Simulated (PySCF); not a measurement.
# Li···C2H2···CHO: magnetic exchange, part 2 of 2

PySCF 2.14.0. Atoms count from 0. Earlier steps stand in the parts before.

## Step 4: Magnetic exchange: r2SCAN/def2-SVP

What the job is given:

```
{"job": {"kind": "bs", "xc": "r2SCAN", "grid": 2, "basis": "def2-SVP", "rks": true}, "charge": 0, "high_spin_multiplicity": 3, "spin_sites": [[[0], 1], [[1, 2, 3], 1]]}
Li     0.012400     0.126200    -2.990900
C      0.012400     0.126200     1.530400
O     -1.058200    -0.370300     1.530400
H      0.983700    -0.386600     1.530400
C     -0.584500     0.126200    -0.400000
C      0.609300     0.126200    -0.400100
H     -1.634200     0.126100    -0.400100
H      1.659000     0.126100    -0.400000
```

Method: r2SCAN/def2-SVP high-spin, broken-symmetry and restricted single points, gas phase.

Output:

```text
high-spin state, multiplicity 3
final grid: 71800 points
cycle   1  E = -198.2423397187  dE =  4.072e-02  |g| = 2.808e-01  |ddm| = 1.342e+00
cycle   2  E = -197.7588310734  dE =  4.835e-01  |g| = 7.651e-01  |ddm| = 1.846e+00
cycle   3  E = -198.3006356346  dE = -5.418e-01  |g| = 1.285e-01  |ddm| = 1.488e+00
cycle   4  E = -198.3053571264  dE = -4.721e-03  |g| = 8.435e-02  |ddm| = 3.163e-01
cycle   5  E = -198.3099148098  dE = -4.558e-03  |g| = 3.697e-02  |ddm| = 1.625e-01
cycle   6  E = -198.3102472098  dE = -3.324e-04  |g| = 2.142e-02  |ddm| = 4.732e-02
cycle   7  E = -198.3105653476  dE = -3.181e-04  |g| = 9.419e-03  |ddm| = 3.735e-02
cycle   8  E = -198.3106359225  dE = -7.057e-05  |g| = 2.338e-03  |ddm| = 2.427e-02
cycle   9  E = -198.3106424291  dE = -6.507e-06  |g| = 9.798e-04  |ddm| = 1.114e-02
cycle  10  E = -198.3106445412  dE = -2.112e-06  |g| = 3.345e-04  |ddm| = 4.558e-03
cycle  11  E = -198.3106449185  dE = -3.772e-07  |g| = 1.257e-04  |ddm| = 2.250e-03
cycle  12  E = -198.3106449738  dE = -5.535e-08  |g| = 7.048e-05  |ddm| = 8.125e-04
cycle  13  E = -198.3106449841  dE = -1.027e-08  |g| = 3.854e-05  |ddm| = 3.605e-04
cycle  14  E = -198.3106449852  dE = -1.083e-09  |g| = 1.936e-05  |ddm| = 8.815e-05
converged SCF energy = -198.3106449852

broken-symmetry state, M_S = 0, start: spins of the second site flipped
final grid: 71800 points
cycle   1  E = -198.3091373802  dE = -2.419e-03  |g| = 1.693e-02  |ddm| = 2.798e-01
cycle   2  E = -198.3069927832  dE =  2.145e-03  |g| = 4.890e-02  |ddm| = 2.901e-01
cycle   3  E = -198.3094886448  dE = -2.496e-03  |g| = 6.922e-03  |ddm| = 2.179e-01
cycle   4  E = -198.3095140869  dE = -2.544e-05  |g| = 5.235e-03  |ddm| = 2.294e-02
cycle   5  E = -198.3095275254  dE = -1.344e-05  |g| = 3.702e-03  |ddm| = 1.355e-02
cycle   6  E = -198.3095354980  dE = -7.973e-06  |g| = 1.226e-03  |ddm| = 6.432e-03
cycle   7  E = -198.3095372183  dE = -1.720e-06  |g| = 7.460e-04  |ddm| = 6.972e-03
cycle   8  E = -198.3095380758  dE = -8.575e-07  |g| = 4.176e-04  |ddm| = 3.917e-03
cycle   9  E = -198.3095382065  dE = -1.307e-07  |g| = 2.281e-04  |ddm| = 1.436e-03
cycle  10  E = -198.3095382521  dE = -4.559e-08  |g| = 4.436e-05  |ddm| = 8.480e-04
cycle  11  E = -198.3095382541  dE = -1.991e-09  |g| = 2.524e-05  |ddm| = 2.481e-04
converged SCF energy = -198.3095382541

<S^2> high spin = 2.0046, broken symmetry = 0.9544
E(HS) - E(BS) = -242.90 cm-1
J_noodleman = 242.90 cm-1
J_unprojected = 121.45 cm-1
J_yamaguchi = 231.28 cm-1

restricted closed-shell singlet
final grid: 71800 points
cycle   1  E = -196.6492451716  dE =  1.515e+00  |g| = 2.031e+00  |ddm| = 3.439e+00
cycle   2  E = -189.2305899889  dE =  7.419e+00  |g| = 5.296e+00  |ddm| = 7.075e+00
cycle   3  E = -197.6411456345  dE = -8.411e+00  |g| = 1.410e+00  |ddm| = 5.916e+00
cycle   4  E = -198.0825426817  dE = -4.414e-01  |g| = 6.803e-01  |ddm| = 1.888e+00
cycle   5  E = -197.8811696439  dE =  2.014e-01  |g| = 8.358e-01  |ddm| = 3.010e+00
cycle   6  E = -198.2038091297  dE = -3.226e-01  |g| = 3.466e-01  |ddm| = 2.898e+00
cycle   7  E = -198.2829375461  dE = -7.913e-02  |g| = 1.371e-01  |ddm| = 1.504e+00
cycle   8  E = -198.1323927689  dE =  1.505e-01  |g| = 4.750e-01  |ddm| = 1.380e+00
cycle   9  E = -198.2195438173  dE = -8.715e-02  |g| = 3.457e-01  |ddm| = 5.057e-01
cycle  10  E = -197.9827322596  dE =  2.368e-01  |g| = 5.635e-01  |ddm| = 1.289e+00
cycle  11  E = -198.2698327819  dE = -2.871e-01  |g| = 1.585e-01  |ddm| = 2.394e+00
cycle  12  E = -198.1175976304  dE =  1.522e-01  |g| = 4.776e-01  |ddm| = 1.912e+00
cycle  13  E = -198.2303432494  dE = -1.127e-01  |g| = 3.109e-01  |ddm| = 6.476e-01
cycle  14  E = -198.1658993381  dE =  6.444e-02  |g| = 4.225e-01  |ddm| = 4.026e-01
cycle  15  E = -198.1785492333  dE = -1.265e-02  |g| = 4.053e-01  |ddm| = 7.183e-02
cycle  16  E = -198.1861886817  dE = -7.639e-03  |g| = 3.938e-01  |ddm| = 4.384e-02
cycle  17  E = -198.1422849284  dE =  4.390e-02  |g| = 4.515e-01  |ddm| = 2.398e-01
cycle  18  E = -198.0740543041  dE =  6.823e-02  |g| = 5.077e-01  |ddm| = 3.515e-01
cycle  19  E = -198.2072409571  dE = -1.332e-01  |g| = 3.573e-01  |ddm| = 7.096e-01
cycle  20  E = -198.2180774184  dE = -1.084e-02  |g| = 3.159e-01  |ddm| = 1.941e+00
cycle  21  E = -198.2788224105  dE = -6.074e-02  |g| = 1.233e-01  |ddm| = 7.448e-01
cycle  22  E = -198.2685985223  dE =  1.022e-02  |g| = 1.873e-01  |ddm| = 9.044e-01
cycle  23  E = -198.2896353587  dE = -2.104e-02  |g| = 1.943e-02  |ddm| = 4.504e-01
cycle  24  E = -198.2883169753  dE =  1.318e-03  |g| = 5.045e-02  |ddm| = 8.887e-02
cycle  25  E = -198.2883512633  dE = -3.429e-05  |g| = 4.960e-02  |ddm| = 4.306e-03
cycle  26  E = -198.2898307101  dE = -1.479e-03  |g| = 5.848e-03  |ddm| = 1.539e-01
cycle  27  E = -198.2897768004  dE =  5.391e-05  |g| = 1.117e-02  |ddm| = 4.973e-02
cycle  28  E = -198.2898377723  dE = -6.097e-05  |g| = 5.134e-03  |ddm| = 1.671e-02
cycle  29  E = -198.2898540605  dE = -1.629e-05  |g| = 5.231e-04  |ddm| = 1.590e-02
cycle  30  E = -198.2898540423  dE =  1.817e-08  |g| = 5.498e-04  |ddm| = 1.517e-04
cycle  31  E = -198.2898542260  dE = -1.837e-07  |g| = 8.580e-05  |ddm| = 1.302e-03
cycle  32  E = -198.2898542304  dE = -4.373e-09  |g| = 2.025e-05  |ddm| = 1.869e-04
converged SCF energy = -198.2898542304
```

Wall time 20 s (1 thread of Intel Xeon 6975P-C, shared host); peak memory 0.35 GiB.

Key values:

```csv
quantity,value
J (Yamaguchi),231 cm⁻¹
"low less high spin, projected",1.3 kcal/mol
closed shell less high spin (no spin gap: the broken-symmetry state lies far lower),13.0 kcal/mol
```

## Step 5: Magnetic exchange: LDA/aug-cc-pVDZ in methanol

What the job is given:

```
{"job": {"kind": "bs", "xc": "LDA", "grid": 1, "basis": "aug-cc-pVDZ", "rks": true, "x2c": false, "solvent": "methanol"}, "charge": 0, "high_spin_multiplicity": 3, "spin_sites": [[[0], 1], [[1, 2, 3], 1]]}
Li     0.012400     0.126200    -2.990900
C      0.012400     0.126200     1.530400
O     -1.058200    -0.370300     1.530400
H      0.983700    -0.386600     1.530400
C     -0.584500     0.126200    -0.400000
C      0.609300     0.126200    -0.400100
H     -1.634200     0.126100    -0.400100
H      1.659000     0.126100    -0.400000
```

Level: LDA/aug-cc-pVDZ high-spin, broken-symmetry and restricted single points, IEF-PCM methanol.

Output:

```text
high-spin state, multiplicity 3
final grid: 33224 points
cycle   1  E = -196.6954817377  dE =  7.735e-01  |g| = 5.840e-01  |ddm| = 6.452e+00
cycle   2  E = -194.9907754718  dE =  1.705e+00  |g| = 1.781e+00  |ddm| = 4.679e+00
cycle   3  E = -196.8318454942  dE = -1.841e+00  |g| = 2.401e-01  |ddm| = 3.885e+00
cycle   4  E = -196.8353283396  dE = -3.483e-03  |g| = 2.224e-01  |ddm| = 1.007e+00
cycle   5  E = -196.8607451066  dE = -2.542e-02  |g| = 7.377e-02  |ddm| = 8.185e-01
cycle   6  E = -196.8638102433  dE = -3.065e-03  |g| = 2.836e-02  |ddm| = 2.187e-01
cycle   7  E = -196.8640790097  dE = -2.688e-04  |g| = 2.107e-02  |ddm| = 1.283e-01
cycle   8  E = -196.8643240810  dE = -2.451e-04  |g| = 1.085e-02  |ddm| = 8.056e-02
cycle   9  E = -196.8644016143  dE = -7.753e-05  |g| = 5.279e-03  |ddm| = 5.181e-02
cycle  10  E = -196.8644291628  dE = -2.755e-05  |g| = 1.767e-03  |ddm| = 5.071e-02
cycle  11  E = -196.8644330298  dE = -3.867e-06  |g| = 6.537e-04  |ddm| = 1.877e-02
cycle  12  E = -196.8644340726  dE = -1.043e-06  |g| = 1.333e-04  |ddm| = 1.581e-02
cycle  13  E = -196.8644341514  dE = -7.886e-08  |g| = 5.313e-05  |ddm| = 4.269e-03
cycle  14  E = -196.8644341579  dE = -6.429e-09  |g| = 1.468e-05  |ddm| = 1.491e-03
converged SCF energy = -196.8644341579

broken-symmetry state, M_S = 0, start: spins of the second site flipped
final grid: 33224 points
cycle   1  E = -196.8512036697  dE =  8.426e-03  |g| = 1.860e-01  |ddm| = 1.791e+00
cycle   2  E = -196.4662850557  dE =  3.849e-01  |g| = 7.276e-01  |ddm| = 2.911e+00
cycle   3  E = -196.8749910294  dE = -4.087e-01  |g| = 7.779e-02  |ddm| = 2.816e+00
cycle   4  E = -196.8747286060  dE =  2.624e-04  |g| = 8.288e-02  |ddm| = 3.407e-01
cycle   5  E = -196.8778172599  dE = -3.089e-03  |g| = 2.221e-02  |ddm| = 2.460e-01
cycle   6  E = -196.8780992866  dE = -2.820e-04  |g| = 6.154e-03  |ddm| = 7.692e-02
cycle   7  E = -196.8781161758  dE = -1.689e-05  |g| = 2.969e-03  |ddm| = 2.372e-02
cycle   8  E = -196.8781211009  dE = -4.925e-06  |g| = 8.968e-04  |ddm| = 1.354e-02
cycle   9  E = -196.8781218299  dE = -7.290e-07  |g| = 2.579e-04  |ddm| = 9.325e-03
cycle  10  E = -196.8781219595  dE = -1.296e-07  |g| = 1.019e-04  |ddm| = 2.809e-03
cycle  11  E = -196.8781219881  dE = -2.855e-08  |g| = 1.087e-04  |ddm| = 1.487e-03
cycle  12  E = -196.8781220048  dE = -1.677e-08  |g| = 2.237e-05  |ddm| = 9.368e-04
cycle  13  E = -196.8781220081  dE = -3.262e-09  |g| = 1.123e-05  |ddm| = 6.945e-04
converged SCF energy = -196.8781220081

<S^2> high spin = 2.0023, broken symmetry = 0.0000
E(HS) - E(BS) = 3004.14 cm-1
J_noodleman = -3004.14 cm-1
J_unprojected = -1502.07 cm-1
J_yamaguchi = -1500.38 cm-1

restricted closed-shell singlet
final grid: 33224 points
cycle   1  E = -196.3423161309  dE =  4.959e-01  |g| = 1.176e+00  |ddm| = 4.794e+00
cycle   2  E = -193.8245774762  dE =  2.518e+00  |g| = 3.144e+00  |ddm| = 7.834e+00
cycle   3  E = -196.7174023085  dE = -2.893e+00  |g| = 7.512e-01  |ddm| = 5.082e+00
cycle   4  E = -196.8344682277  dE = -1.171e-01  |g| = 3.757e-01  |ddm| = 1.616e+00
cycle   5  E = -196.8745396896  dE = -4.007e-02  |g| = 1.305e-01  |ddm| = 9.535e-01
cycle   6  E = -196.8755513467  dE = -1.012e-03  |g| = 9.553e-02  |ddm| = 5.632e-01
cycle   7  E = -196.8779848912  dE = -2.434e-03  |g| = 2.274e-02  |ddm| = 2.972e-01
cycle   8  E = -196.8780617391  dE = -7.685e-05  |g| = 1.483e-02  |ddm| = 7.456e-02
cycle   9  E = -196.8781195659  dE = -5.783e-05  |g| = 2.575e-03  |ddm| = 4.089e-02
cycle  10  E = -196.8781219729  dE = -2.407e-06  |g| = 3.021e-04  |ddm| = 1.424e-02
cycle  11  E = -196.8781220053  dE = -3.241e-08  |g| = 7.654e-05  |ddm| = 4.130e-03
cycle  12  E = -196.8781220083  dE = -2.922e-09  |g| = 2.243e-05  |ddm| = 2.352e-03
converged SCF energy = -196.8781220083
```

Run time: 5.4 s. Hardware: 1 thread of Intel Xeon 6975P-C, shared host; peak memory 0.36 GiB.

The broken-symmetry state collapsed to a closed shell, so its J has no meaning.

Key values:

```csv
quantity,value
closed shell less high spin,-8.6 kcal/mol
```

## Step 6: Magnetic exchange: CASSCF and SC-NEVPT2/pcseg-1 (2,2)

What the job is given:

```
{"job": {"kind": "cas", "basis": "pcseg-1", "active": "natural", "max": 6, "thr": 0.008, "zfs": false, "x2c": false}, "charge": 0, "high_spin_multiplicity": 3, "spin_sites": [[[0], 1], [[1, 2, 3], 1]]}
Li     0.012400     0.126200    -2.990900
C      0.012400     0.126200     1.530400
O     -1.058200    -0.370300     1.530400
H      0.983700    -0.386600     1.530400
C     -0.584500     0.126200    -0.400000
C      0.609300     0.126200    -0.400100
H     -1.634200     0.126100    -0.400100
H      1.659000     0.126100    -0.400000
```

Level: CASSCF and SC-NEVPT2/pcseg-1 spin states, gas phase.

Output:

```text
start orbitals: natural orbitals of the high-spin HF determinant (converged)
active space: 2 electrons in 2 orbitals, 15 closed; orbitals optimised for multiplicities 3 1
macro   0  E = -197.3255637127  dE =  0.000e+00  |g| = 2.575e-02
macro   1  E = -197.3257837670  dE = -2.201e-04  |g| = 1.480e-02
macro   2  E = -197.3258891575  dE = -1.054e-04  |g| = 1.025e-02
macro   3  E = -197.3259231585  dE = -3.400e-05  |g| = 9.139e-03
macro   4  E = -197.3259399244  dE = -1.677e-05  |g| = 3.035e-03
macro   5  E = -197.3259425434  dE = -2.619e-06  |g| = 1.520e-03
macro   6  E = -197.3259429842  dE = -4.407e-07  |g| = 7.033e-04
macro   7  E = -197.3259431346  dE = -1.504e-07  |g| = 3.563e-04
macro   8  E = -197.3259431931  dE = -5.857e-08  |g| = 2.101e-04
CASSCF converged, mean energy = -197.3259431931
2S+1 = 3  root 0  E(CAS) = -197.32585498  E(NEVPT2) = -197.90021143  occupations 1.000 1.000
2S+1 = 1  root 0  E(CAS) = -197.32603140  E(NEVPT2) = -197.90055195  occupations 1.097 0.903
```

Wall time 0.9 s (1 thread of Intel Xeon 6975P-C, shared host); peak memory 0.42 GiB.

In short:

```csv
quantity,value
J (CASSCF),-19 cm⁻¹
J (NEVPT2),-37 cm⁻¹
low less high spin (NEVPT2),-0.2 kcal/mol
diradical index y0,0.90
```

## Step 7: Spin gaps side by side

J for H = −2J S1·S2; the gap is low spin less high spin (projected; unprojected where the broken-symmetry state collapsed; or NEVPT2):

```csv
step,level,geometry,J (cm⁻¹),gap (kcal/mol),time
2,"CASSCF and SC-NEVPT2/def2-SVP (2,2)",one,-46,-0.3,1.3 s
3,HF/def2-SVP,one,-15,-0.1,0.9 s
4,r2SCAN/def2-SVP,one,231,1.3,20 s
5,LDA/aug-cc-pVDZ in methanol,one,–,-8.6,5.4 s
6,"CASSCF and SC-NEVPT2/pcseg-1 (2,2)",one,-37,-0.2,0.9 s
```

CASSCF times leave out a start SCF that an earlier step had already made.

## Step 8: What came out

What follows sums up all 2 parts.

| quantity | value |
| --- | --- |
| J (CASSCF) (step 2, CASSCF and SC-NEVPT2/def2-SVP (2,2)) | -27 cm⁻¹ |
| J (NEVPT2) (step 2, CASSCF and SC-NEVPT2/def2-SVP (2,2)) | -46 cm⁻¹ |
| low less high spin (NEVPT2) (step 2, CASSCF and SC-NEVPT2/def2-SVP (2,2)) | -0.3 kcal/mol |
| diradical index y0 (step 2, CASSCF and SC-NEVPT2/def2-SVP (2,2)) | 0.90 |
| J | -46 (CASSCF and SC-NEVPT2/def2-SVP (2,2)) to 231 cm⁻¹ (r2SCAN/def2-SVP) |

What this shows: The levels with a meaningful J disagree on its sign, from -46 to 231 cm⁻¹.
